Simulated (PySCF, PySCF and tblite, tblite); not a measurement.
# C5H4NS−: a path driven as rotation about a bond, and NMR exchange, part 2 of 2

PySCF and tblite. Atoms count from 0. The steps go on from the part before.

## (12) Single-point energy, saddle of leg 1: PBE0/pcSseg-1

Job settings and geometry (Å):

```
{"job": {"kind": "sp", "xc": "PBE0", "basis": "pcSseg-1", "d3": false, "pop": false}, "charge": -1, "multiplicity": 1}
C     -1.874702    -0.049366     0.223380
C     -0.871624    -0.155498    -0.632078
C      0.409290    -0.808829    -0.331388
C      1.490557    -0.147384     0.150370
S      3.028373    -0.830474     0.509464
C      1.439797     1.235060     0.408499
N      1.479576     2.364940     0.637700
H     -2.803428     0.441113    -0.029767
H     -1.801475    -0.442551     1.225054
H     -0.982964     0.263630    -1.632967
H      0.486600    -1.870641    -0.528268
```

Output:

```text
coarse grid: 10600 points
cycle   1  E = -645.2677275486  dE =  9.385e-01  |g| = 5.101e-01  |ddm| = 3.420e+00
cycle   2  E = -645.1848688024  dE =  8.286e-02  |g| = 8.218e-01  |ddm| = 1.757e+00
cycle   3  E = -645.3350023463  dE = -1.501e-01  |g| = 2.312e-01  |ddm| = 1.095e+00
cycle   4  E = -645.3483899946  dE = -1.339e-02  |g| = 4.676e-02  |ddm| = 2.994e-01
cycle   5  E = -645.3488097357  dE = -4.197e-04  |g| = 1.841e-02  |ddm| = 5.812e-02
cycle   6  E = -645.3488953277  dE = -8.559e-05  |g| = 5.019e-03  |ddm| = 2.676e-02
cycle   7  E = -645.3489013337  dE = -6.006e-06  |g| = 1.433e-03  |ddm| = 6.208e-03
final grid: 100272 points
cycle   8  E = -645.3928658773  dE = -1.818e-05  |g| = 7.332e-03  |ddm| = 2.808e-02
cycle   9  E = -645.3928433977  dE =  2.248e-05  |g| = 1.124e-02  |ddm| = 2.266e-02
cycle  10  E = -645.3928789054  dE = -3.551e-05  |g| = 2.375e-03  |ddm| = 1.780e-02
cycle  11  E = -645.3928803569  dE = -1.452e-06  |g| = 4.809e-04  |ddm| = 2.703e-03
cycle  12  E = -645.3928804115  dE = -5.461e-08  |g| = 1.650e-04  |ddm| = 6.730e-04
cycle  13  E = -645.3928804165  dE = -5.014e-09  |g| = 7.101e-05  |ddm| = 1.780e-04
cycle  14  E = -645.3928804175  dE = -1.005e-09  |g| = 2.497e-05  |ddm| = 8.144e-05
cycle  15  E = -645.3928804177  dE = -1.733e-10  |g| = 4.157e-06  |ddm| = 3.287e-05
converged SCF energy = -645.3928804177
```

Run time: 5.2 s. Hardware: 1 thread of Arm Neoverse V2, shared host; peak memory 0.58 GiB.

In short: HOMO -0.77 eV, LUMO 3.35 eV.

## (13) Shieldings, end: PBE0/pcSseg-1

Job settings and geometry (Å):

```
{"job": {"kind": "nmr", "xc": "PBE0", "basis": "pcSseg-1", "d3": false, "pop": false}, "charge": -1, "multiplicity": 1}
C     -1.650947     0.428597     0.033154
C     -0.961034    -0.517485    -0.623076
C      0.436174    -0.789647    -0.580965
C      1.409571    -0.148308     0.139586
S      3.067704    -0.583818     0.102434
C      1.202162     0.941483     0.999974
N      1.166654     1.835121     1.730072
H     -2.718771     0.527206    -0.089124
H     -1.176829     1.123176     0.702945
H     -1.520770    -1.179911    -1.281574
H      0.783216    -1.612139    -1.196732
```

Output:

```text
coarse grid: 10600 points
cycle   1  E = -645.2831250715  dE =  9.538e-01  |g| = 5.026e-01  |ddm| = 3.485e+00
cycle   2  E = -645.2054513075  dE =  7.767e-02  |g| = 7.977e-01  |ddm| = 1.637e+00
cycle   3  E = -645.3481066349  dE = -1.427e-01  |g| = 2.225e-01  |ddm| = 1.016e+00
cycle   4  E = -645.3603419186  dE = -1.224e-02  |g| = 4.307e-02  |ddm| = 2.900e-01
cycle   5  E = -645.3606694620  dE = -3.275e-04  |g| = 1.963e-02  |ddm| = 5.884e-02
cycle   6  E = -645.3607711801  dE = -1.017e-04  |g| = 4.941e-03  |ddm| = 3.078e-02
cycle   7  E = -645.3607769988  dE = -5.819e-06  |g| = 2.145e-03  |ddm| = 8.366e-03
final grid: 100272 points
cycle   8  E = -645.4044252002  dE =  2.589e-06  |g| = 1.165e-02  |ddm| = 3.249e-02
cycle   9  E = -645.4042893995  dE =  1.358e-04  |g| = 2.311e-02  |ddm| = 4.453e-02
cycle  10  E = -645.4044648702  dE = -1.755e-04  |g| = 1.978e-03  |ddm| = 3.360e-02
cycle  11  E = -645.4044660217  dE = -1.152e-06  |g| = 5.461e-04  |ddm| = 2.712e-03
cycle  12  E = -645.4044660964  dE = -7.471e-08  |g| = 2.076e-04  |ddm| = 9.486e-04
cycle  13  E = -645.4044661042  dE = -7.809e-09  |g| = 7.283e-05  |ddm| = 1.962e-04
cycle  14  E = -645.4044661054  dE = -1.193e-09  |g| = 2.259e-05  |ddm| = 8.433e-05
cycle  15  E = -645.4044661055  dE = -1.284e-10  |g| = 4.362e-06  |ddm| = 2.637e-05
converged SCF energy = -645.4044661055

GIAO shielding tensors (ppm)
atom      isotropic    diamagn.    paramagn.     s11        s22        s33       span
  0 C       86.818     256.711    -169.893    -16.129    105.663    170.919    187.048
  1 C       48.571     254.519    -205.948    -77.782     67.059    156.435    234.217
  2 C       58.147     249.931    -191.784    -55.733    100.781    129.391    185.124
  3 C       34.422     254.454    -220.032    -81.966     30.808    154.424    236.390
  4 S      177.475    1054.449    -876.974   -153.365    229.424    456.368    609.733
  5 C       61.484     260.529    -199.045    -74.048    -39.871    298.373    372.421
  6 N      -44.952     342.568    -387.520   -161.058   -121.939    148.140    309.198
  7 H       27.493      30.955      -3.462     25.354     26.731     30.395      5.041
  8 H       25.871      34.314      -8.443     22.199     26.381     29.034      6.834
  9 H       25.926      31.107      -5.181     23.913     24.769     29.098      5.185
 10 H       25.174      31.650      -6.476     22.936     24.107     28.480      5.544
```

Wall time 9.8 s (1 thread of Arm Neoverse V2, shared host); peak memory 0.73 GiB.

This run: HOMO -0.90 eV, LUMO 2.51 eV.

## (14) Second level: PBE0/pcSseg-1

Job settings and geometry (Å):

```
{"job": {"smiles": "C=C/C=C(/[S-])C#N", "charge": -1, "mult": 1, "motion": "rotation", "what": "diene or enone", "atoms": [1, 2], "drives": [{"terms": [["t", [0, 1, 2, 3], 0.25], ["t", [0, 1, 2, 10], 0.25], ["t", [9, 1, 2, 3], 0.25], ["t", [9, 1, 2, 10], 0.25]], "by": 180, "n": 12}], "study": "path", "level": {"kind": "nmr", "xc": "PBE0", "basis": "pcSseg-1", "wide": true, "d3": false}, "fields": [60, 500, 900], "first": 4, "seed": 841, "kind": "pathvar"}, "charge": -1, "multiplicity": 1}
C     -2.107213    -0.414325    -0.073972
C     -0.869701     0.107809    -0.079302
C      0.324892    -0.628776     0.126996
C      1.577820    -0.071272     0.116323
S      3.045748    -0.913634     0.358496
C      1.773897     1.303318    -0.104797
N      2.020462     2.416984    -0.278223
H     -2.984920     0.190471    -0.236241
H     -2.273082    -1.466888     0.093881
H     -0.750124     1.173320    -0.252767
H      0.247645    -1.694335     0.303643
```

Output:

```text
stationary points (kcal/mol above the start)
  n  kind          group   xTB      DFT    lowest mode
  0  minimum      Cs       0.00     0.00     117.4
  1  saddle       C1      12.53    13.01    -236.0
  2  minimum      Cs       2.69     5.74      70.6

GFN2-xTB energies: T/K, barrier G, reaction G (kcal/mol), k forward, k back (1/s)
 150.00    11.85     2.84   3.44e-05      0.472
 200.00    11.90     2.87       0.83   1.13e+03
 250.00    11.97     2.90        359   1.24e+05
 298.15    12.05     2.94   1.82e+04   2.61e+06
 350.00    12.15     2.99   3.76e+05   2.75e+07
 400.00    12.27     3.03   3.32e+06   1.51e+08
 500.00    12.52     3.13   7.02e+07   1.64e+09

PBE0/pcSseg-1 + D3(BJ) energies: T/K, barrier G, reaction G (kcal/mol), k forward, k back (1/s)
 150.00    12.20     5.58   1.05e-05   1.42e+03
 200.00    12.25     5.61       0.34   4.61e+05
 250.00    12.32     5.65        176   1.52e+07
 298.15    12.41     5.69      1e+04   1.47e+08
 350.00    12.51     5.73   2.26e+05   8.53e+08
 400.00    12.62     5.78   2.12e+06   3.04e+09
 500.00    12.87     5.87   4.91e+07   1.82e+10

PBE0/pcSseg-1 energies: T/K, barrier G, reaction G (kcal/mol), k forward, k back (1/s)
 150.00    12.33     5.89   6.82e-06   2.57e+03
 200.00    12.38     5.92      0.247   7.19e+05
 250.00    12.45     5.95        136   2.17e+07
 298.15    12.53     5.99   8.07e+03   1.98e+08
 350.00    12.64     6.03   1.88e+05    1.1e+09
 400.00    12.75     6.08   1.81e+06   3.79e+09
 500.00    13.00     6.18   4.32e+07   2.17e+10
```

Wall time 70 s (1 thread of Arm Neoverse V2, shared host); peak memory 0.73 GiB. This counts the runs that the step sums up.

Barriers by level (kcal/mol; entropies in cal/(mol K)). Zero-point and thermal terms come from xTB in every row. ΔG‡ leaves symmetry out; the rate counts equivalent paths (a factor of 2); effective ΔG‡, where given, is the barrier that would give that rate by Eyring's equation alone:

```tsv
level	ΔE‡	with zero-point	ΔH‡	ΔS‡	ΔG‡ (298 K)	ΔE of reaction	k at 298 K (1/s)	effective ΔG‡
GFN2-xTB	12.53	11.80	11.55	-1.7	12.05	2.69	1.8e+04	11.64
PBE0/pcSseg-1 + D3(BJ)	12.88	12.16	11.90	-1.7	12.41	5.44	1e+04	12.00
PBE0/pcSseg-1	13.01	12.29	12.03	-1.7	12.53	5.74	8.1e+03	12.12
```

## (15) Summary of results

This closing draws on all 2 parts.

| quantity | value |
| --- | --- |
| barrier (PBE0/pcSseg-1 + D3(BJ)) | ΔE‡ 12.9, ΔG‡(298 K) 12.4 kcal/mol |
| barrier (GFN2-xTB) | ΔE‡ 12.5 kcal/mol |
| rate at 298 K | 1e+04 s⁻¹ |
| end of the path | 5.4 kcal/mol from the start |
| stages that failed or stayed incomplete | 1 |

In words: The barrier is 12.9 kcal/mol at the DFT level (xTB: 12.5); with thermal terms and the count of paths the DFT value gives a rate of 1e+04 s⁻¹ at 298 K. An error of 1.4 kcal/mol changes that rate tenfold. PBE0/pcSseg-1 moves the barrier from 12.9 to 13.0 kcal/mol.
